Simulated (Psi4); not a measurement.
# C7H14 (methylcyclohexane) at revPBE/def2-TZVP (density fitting), part 2 of 2

Psi4 1.11. The steps go on from the part before.

### Step 3. The doublet cation at the same level

The input, c7h14.xyz:

```xyz
21
C7H14
C      2.402080     0.025690     0.355040
C      0.992880     0.143360    -0.198070
C      0.306150    -1.216260    -0.275200
C     -1.115940    -1.112600    -0.807470
C     -1.945650    -0.137610     0.015840
C     -1.274020     1.226150     0.092860
C      0.148660     1.113610     0.621710
H      3.013250    -0.649190    -0.250300
H      2.384430    -0.368600     1.376160
H      2.901930     0.997670     0.383670
H      1.056000     0.541580    -1.221430
H      0.286050    -1.655650     0.731610
H      0.897640    -1.896420    -0.897230
H     -1.086290    -0.769120    -1.849330
H     -1.588480    -2.099430    -0.819870
H     -2.066800    -0.536610     1.031030
H     -2.951710    -0.043980    -0.404030
H     -1.251360     1.673030    -0.909200
H     -1.859110     1.904300     0.721410
H      0.122650     0.761750     1.662210
H      0.627630     2.098310     0.640590
```

The input, job.py:

```python
import psi4

psi4.set_memory(2200000000)
psi4.set_num_threads(1)
psi4.core.set_output_file('psi4.out', False)

with open('c7h14.xyz') as f:
    atoms = ''.join(f.readlines()[2:])
geom = psi4.geometry('1 2\n' + atoms + 'symmetry c1')

options = {'basis': 'def2-TZVP', 'reference': 'uks', 'puream': True, 'e_convergence': 1e-09, 'd_convergence': 1e-08, 'scf_type': 'df', 'dft_radial_points': 99, 'dft_spherical_points': 590, 'maxiter': 100}
psi4.set_options(options)

e, wfn = psi4.energy('revpbe', return_wfn=True)
psi4.oeprop(wfn, 'DIPOLE', 'WIBERG_LOWDIN_INDICES', 'LOWDIN_CHARGES', title='REVPBE')
print('E =', round(e, 9))
```

Started as:

```sh
$ python job.py
```

psi4.out:

```text
=> Loading Basis Set <=

    Name: DEF2-TZVP
    Role: ORBITAL
    Keyword: BASIS

         ---------------------------------------------------------
                                   SCF
                              UKS Reference
                        1 Threads,   2098 MiB Core
         ---------------------------------------------------------

  ==> Geometry <==

    Molecular point group: c1
    Full point group: C1

    Geometry (in Angstrom), charge = 1, multiplicity = 2:

       Center              X                  Y                   Z               Mass
    ------------   -----------------  -----------------  -----------------  -----------------
         C            2.456513521915     0.020946440076     0.376920253651    12.000000000000
         C            1.047313521915     0.138616440076    -0.176189746349    12.000000000000
         C            0.360583521915    -1.221003559924    -0.253319746349    12.000000000000
[... 17 lines of this table left out ...]
         H            0.682063521915     2.093566440076     0.662470253651     1.007825032230

  Running in c1 symmetry.

  Rotational constants: A =      0.14189  B =      0.07371  C =      0.05357 [cm^-1]
  Rotational constants: A =   4253.65523  B =   2209.88426  C =   1606.07922 [MHz]
  Nuclear repulsion =  330.166103620303716

  Charge       = 1
  Multiplicity = 2
  Electrons    = 55
  Nalpha       = 28
  Nbeta        = 27

  ==> Algorithm <==

  SCF Algorithm Type is DF.
  DIIS enabled.
  MOM disabled.
  Fractional occupation disabled.
  Guess Type is SAD.
  Energy threshold   = 1.00e-09
  Density threshold  = 1.00e-08
  Integral threshold = 1.00e-12

  ==> Primary Basis <==

  Basis Set: DEF2-TZVP
    Blend: DEF2-TZVP
    Number of shells: 133
    Number of basis functions: 301
    Number of Cartesian functions: 336
    Spherical Harmonics?: true
    Max angular momentum: 3

  ==> DFT Potential <==

   => LibXC <=

    Version 7.1.2

   => Composite Functional: REVPBE <=

    revPBE GGA Exchange-Correlation Functional

    Deriv               =              1
    GGA                 =           TRUE
    Meta                =          FALSE

    Exchange Hybrid     =          FALSE
    MP2 Hybrid          =          FALSE

   => Exchange Functionals <=

    1.0000   XC_GGA_X_PBE_R

   => Correlation Functionals <=

    1.0000     XC_GGA_C_PBE

   => LibXC Density Thresholds  <==

    XC_GGA_C_PBE:  1.00E-12
    XC_GGA_X_PBE_R:  1.00E-15

   => Molecular Quadrature <=

    Radial Scheme          =       TREUTLER
    Pruning Scheme         =           NONE
    Nuclear Scheme         =       TREUTLER

    Blocking Scheme        =         OCTREE
    BS radius alpha        =              1
    Pruning alpha          =              1
    Radial Points          =             99
    Spherical Points       =            590
    Total Points           =        1124505
    Total Blocks           =           7605
    Max Points             =            256
    Max Functions          =            291
    Weights Tolerance      =       1.00E-15

   => Loading Basis Set <=

    Name: (DEF2-TZVP AUX)
    Role: JKFIT
    Keyword: DF_BASIS_SCF

  ==> Integral Setup <==

  DFHelper Memory: AOs need 0.531 GiB; user supplied 0.531 GiB.
  SCF_SUBTYPE=INCORE selected. In-core MEM_DF algorithm will be used.
  Using in-core AOs.

  ==> MemDFJK: Density-Fitted J/K Matrices <==

    J tasked:                   Yes
    K tasked:                    No
    wK tasked:                   No
    Memory [MiB]:               543
    Algorithm:                 Core
    Schwarz Cutoff:           1E-12
    Mask sparsity (%):       3.1788
    Fitting Condition:        1E-10

   => Auxiliary Basis Set <=

  Basis Set: (DEF2-TZVP AUX)
    Blend: DEF2-UNIVERSAL-JKFIT
    Number of shells: 259
    Number of basis functions: 777
    Number of Cartesian functions: 903
    Spherical Harmonics?: true
    Max angular momentum: 4

  Cached 12.5% of DFT collocation blocks in 0.922 [GiB].

  Minimum eigenvalue in the overlap matrix is 1.0269003608E-04.
  Reciprocal condition number of the overlap matrix is 8.9524447419E-06.
    Using symmetric orthogonalization.

  ==> Pre-Iterations <==

  SCF Guess: Superposition of Atomic Densities via on-the-fly atomic UHF (no occupation information).

   -------------------------
    Irrep   Nso     Nmo
   -------------------------
     A        301     301
   -------------------------
    Total     301     301
   -------------------------

  ==> Iterations <==

                           Total Energy        Delta E     RMS |[F,P]|

   @DF-UKS iter SAD:  -274.65407025022733   -2.74654e+02   0.00000e+00
   @DF-UKS iter   1:  -273.89330857066255    7.60762e-01   4.46892e-03 DIIS/ADIIS
   @DF-UKS iter   2:  -272.10212422974928    1.79118e+00   7.34568e-03 DIIS/ADIIS
   @DF-UKS iter   3:  -274.78550576315195   -2.68338e+00   1.03300e-03 DIIS/ADIIS
   @DF-UKS iter   4:  -274.73856668480499    4.69391e-02   1.18562e-03 DIIS/ADIIS
   @DF-UKS iter   5:  -274.82087246699280   -8.23058e-02   5.59876e-04 DIIS/ADIIS
   @DF-UKS iter   6:  -274.83849412066519   -1.76217e-02   1.84231e-04 DIIS/ADIIS
   @DF-UKS iter   7:  -274.83981414143244   -1.32002e-03   8.56690e-05 DIIS
   @DF-UKS iter   8:  -274.84023067884380   -4.16537e-04   4.00506e-05 DIIS
   @DF-UKS iter   9:  -274.84031347187317   -8.27930e-05   9.46112e-06 DIIS
   @DF-UKS iter  10:  -274.84031501778469   -1.54591e-06   7.36669e-06 DIIS
   @DF-UKS iter  11:  -274.84031765245743   -2.63467e-06   2.55482e-06 DIIS
   @DF-UKS iter  12:  -274.84031788556547   -2.33108e-07   1.69485e-06 DIIS
   @DF-UKS iter  13:  -274.84031806738187   -1.81816e-07   2.31726e-07 DIIS
   @DF-UKS iter  14:  -274.84031806988810   -2.50623e-09   1.27581e-07 DIIS
   @DF-UKS iter  15:  -274.84031807059677   -7.08667e-10   4.64274e-08 DIIS
   @DF-UKS iter  16:  -274.84031807071153   -1.14767e-10   7.86145e-09 DIIS
  Energy and wave function converged.
[... 8 lines left out ...]
   @Spin Contamination Metric:   1.108178645E-03
   @S^2 Expected:                7.500000000E-01
   @S^2 Observed:                7.511081786E-01
   @S   Expected:                5.000000000E-01
   @S   Observed:                5.000000000E-01
[... 38 lines left out ...]
    Final Occupation by Irrep:
[... 6 lines left out ...]
  @DF-UKS Final Energy:  -274.84031807071153
[... 3 lines left out ...]
    Nuclear Repulsion Energy =            330.1661036203037156
    One-Electron Energy =               -1012.1350456382062930
    Two-Electron Energy =                 450.0738803761035456
    DFT Exchange-Correlation Energy =     -42.9452564289124936
    Empirical Dispersion Energy =           0.0000000000000000
    VV10 Nonlocal Energy =                  0.0000000000000000
    Total Energy =                       -274.8403180707115325
[... 23 lines left out ...]
 Dipole X            :         -1.2791979            1.1698675           -0.1093304
 Dipole Y            :          0.1152368           -0.1019684            0.0132684
 Dipole Z            :         -0.5238648            0.4702474           -0.0536174
[... 17 lines left out ...]
 Dipole X            :         -1.2791979            1.1698675           -0.1093304
 Dipole Y            :          0.1152368           -0.1019684            0.0132684
 Dipole Z            :         -0.5238648            0.4702474           -0.0536174
[... 44 lines left out ...]
    1     0.00024942664334     0.00042389203809     0.00094987999446     0.00565584910451     0.00910675996312
    2     0.00188177829370     0.00130540791897     0.00822009590570     0.01627700109068     0.07393212674043
    3     0.00843415176180     0.00879289244557     0.00232685890937     0.01383695711661     0.00807807355269
[... 17 lines of this table left out ...]
   21     0.00047694839038     0.00059497937538     0.00298045512962     0.00510066567654     0.02749294508951

                21

    1     0.01382677476073
    2     0.08505710774407
    3     0.00977947850959
    4     0.01057886119244
    5     0.01159852792364
    6     0.07828001630154
    7     0.77255351302652
    8     0.00320296520046
    9     0.00046385301274
   10     0.00393002503206
   11     0.00258731431626
   12     0.00038167914905
   13     0.00255344643741
   14     0.00020324634791
   15     0.00353202434633
   16     0.00047694839038
   17     0.00059497937538
   18     0.00298045512962
   19     0.00510066567654
   20     0.02749294508951
   21     0.00000000000000

  Alpha Contribution:
  Irrep: 1 Size: 21 x 21

                 1                   2                   3                   4                   5

    1     0.00000000000000     0.62075750002057     0.07538880827593     0.00708566474147     0.00097886615628
    2     0.62075750002057     0.00000000000000     0.58536003559774     0.06993994368447     0.01229892175173
    3     0.07538880827593     0.58536003559774     0.00000000000000     0.61005420975763     0.07260217425135
[... 17 lines of this table left out ...]
   21     0.00445546411873     0.03812038240078     0.00407534509220     0.00045472962221     0.00419415534853

                 6                   7                   8                   9                  10

    1     0.00708552512038     0.07538800957818     0.44621931060360     0.44366516861399     0.44621914493692
    2     0.06994011759398     0.58535702310435     0.04097779180828     0.04067885185295     0.04097800507256
    3     0.01285534925841     0.06944888552486     0.00478102306705     0.00445281179021     0.00458928748326
[... 17 lines of this table left out ...]
   21     0.03838805296539     0.42007438855805     0.00028788488604     0.00018422826067     0.00108266847697

                11                  12                  13                  14                  15

    1     0.03580491552382     0.00456660354802     0.00445540867440     0.00041316597931     0.00063609728320
    2     0.38725450202420     0.03772335691825     0.03812061210621     0.00400964848154     0.00388635776589
    3     0.03634925029931     0.41141893584428     0.42007666047804     0.03791279655024     0.03911604453053
[... 17 lines of this table left out ...]
   21     0.00126050868201     0.00021585631619     0.00030207303271     0.00001438245406     0.00007500936375

                16                  17                  18                  19                  20

    1     0.00004989287761     0.00011575119283     0.00041316244450     0.00063609454425     0.00456656293468
    2     0.00077904715526     0.00046646766586     0.00400967643459     0.00388643843671     0.03772304223543
    3     0.00408404869793     0.00429879956749     0.00085779223484     0.00044531194700     0.00413437812396
[... 17 lines of this table left out ...]
   21     0.00022802417150     0.00031238672963     0.00126964465996     0.00109046676478     0.01422249811123

                21

    1     0.00445546411873
    2     0.03812038240078
    3     0.00407534509220
    4     0.00045472962221
    5     0.00419415534853
    6     0.03838805296539
    7     0.42007438855805
    8     0.00028788488604
    9     0.00018422826067
   10     0.00108266847697
   11     0.00126050868201
   12     0.00021585631619
   13     0.00030207303271
   14     0.00001438245406
   15     0.00007500936375
   16     0.00022802417150
   17     0.00031238672963
   18     0.00126964465996
   19     0.00109046676478
   20     0.01422249811123
   21     0.00000000000000

  Beta Contribution:
  Irrep: 1 Size: 21 x 21

                 1                   2                   3                   4                   5

    1     0.00000000000000     0.62428352019134     0.08054740223580     0.01722297958923     0.01079135812440
    2     0.62428352019134     0.00000000000000     0.49114958360284     0.09511079238277     0.03553340212891
    3     0.08054740223580     0.49114958360284     0.00000000000000     0.62412152689882     0.09127376741734
[... 17 lines of this table left out ...]
   21     0.00937131064200     0.04693672534329     0.00570413341739     0.01012413157024     0.00740437257511

                 6                   7                   8                   9                  10

    1     0.01722129533020     0.08054766445513     0.40871693025575     0.44311790660027     0.40873358432467
    2     0.09511064281942     0.49111834228985     0.04227115591100     0.04078882968116     0.04226908868838
    3     0.04228400256642     0.08499556308088     0.00817261999686     0.00459550134855     0.00612981755948
[... 17 lines of this table left out ...]
   21     0.03989196333615     0.35247912446847     0.00291508031442     0.00027962475206     0.00284735655509

                11                  12                  13                  14                  15

    1     0.03615127053992     0.00454036782193     0.00937191374537     0.00053679058118     0.00501936027543
    2     0.38549412880737     0.03621002495984     0.04693788898593     0.00421053334171     0.01238956877291
    3     0.03490409925845     0.40998141632662     0.35246333134737     0.03856423514487     0.04319923895197
[... 17 lines of this table left out ...]
   21     0.00132680563425     0.00016582283286     0.00225137340470     0.00018886389385     0.00345701498258

                16                  17                  18                  19                  20

    1     0.00019953376573     0.00030814084526     0.00053671754996     0.00501975456026     0.00454019702845
    2     0.00110273113844     0.00083894025311     0.00421041947111     0.01239056265397     0.03620908450500
    3     0.00435010306387     0.00449409287808     0.00146906667453     0.01339164516961     0.00394369542873
[... 17 lines of this table left out ...]
   21     0.00024892421888     0.00028259264575     0.00171081046966     0.00401019891175     0.01327044697828

                21

    1     0.00937131064200
    2     0.04693672534329
    3     0.00570413341739
    4     0.01012413157024
    5     0.00740437257511
    6     0.03989196333615
    7     0.35247912446847
    8     0.00291508031442
    9     0.00027962475206
   10     0.00284735655509
   11     0.00132680563425
   12     0.00016582283286
   13     0.00225137340470
   14     0.00018886389385
   15     0.00345701498258
   16     0.00024892421888
   17     0.00028259264575
   18     0.00171081046966
   19     0.00401019891175
   20     0.01327044697828
   21     0.00000000000000

  Atomic Valences:

 #  #
 Irrep: 1
      1:    4.345679115630943
      2:    5.166833688039705
      3:    4.748036790740725
      4:    4.745914143889141
      5:    4.746797195114387
      6:    4.745920862822317
      7:    4.748035771416662
      8:    1.052881463136193
      9:    1.060899042526527
     10:    1.052885872501607
     11:    1.044448906088200
     12:    1.051331294230963
     13:    1.035171932071736
     14:    1.050720018018206
     15:    1.030217821836308
     16:    1.050944491404605
     17:    1.047513034861824
     18:    1.050718324284484
     19:    1.030210155627311
     20:    1.051332120265053
     21:    1.035174826962184
```

On the terminal:

```text
E = -274.840318071
```

Run time: 7.3 min. Hardware: 1 thread of Intel Xeon at 2.60GHz (Ice Lake), shared host; peak memory 1.8 GiB.

### Step 4. Results

What follows sums up all 2 parts.

Level: revPBE/def2-TZVP (density fitting).

```
                                          quantity          value
                       singlet C7H14: total energy  -275.19083 Eh
                      singlet C7H14: dipole moment         0.13 D
                        singlet C7H14: HOMO energy       -6.84 eV
                        singlet C7H14: LUMO energy        0.50 eV
                      singlet C7H14: HOMO–LUMO gap        7.35 eV
                      doublet cation: total energy  -274.84032 Eh
doublet cation: HOMO energy (highest over α and β)      -12.34 eV
 doublet cation: LUMO energy (lowest over α and β)      -12.23 eV
                              doublet cation: ⟨S²⟩          0.751
vertical ionisation energy (to the doublet cation)       9.538 eV
```

Removing an electron at fixed nuclei costs 9.54 eV (220 kcal/mol). −ε(HOMO) before ionisation, 6.84 eV, is 2.69 eV below this ionisation energy. Mulliken charges (singlet C7H14) run from -0.30 on C1 to +0.10 on H8.
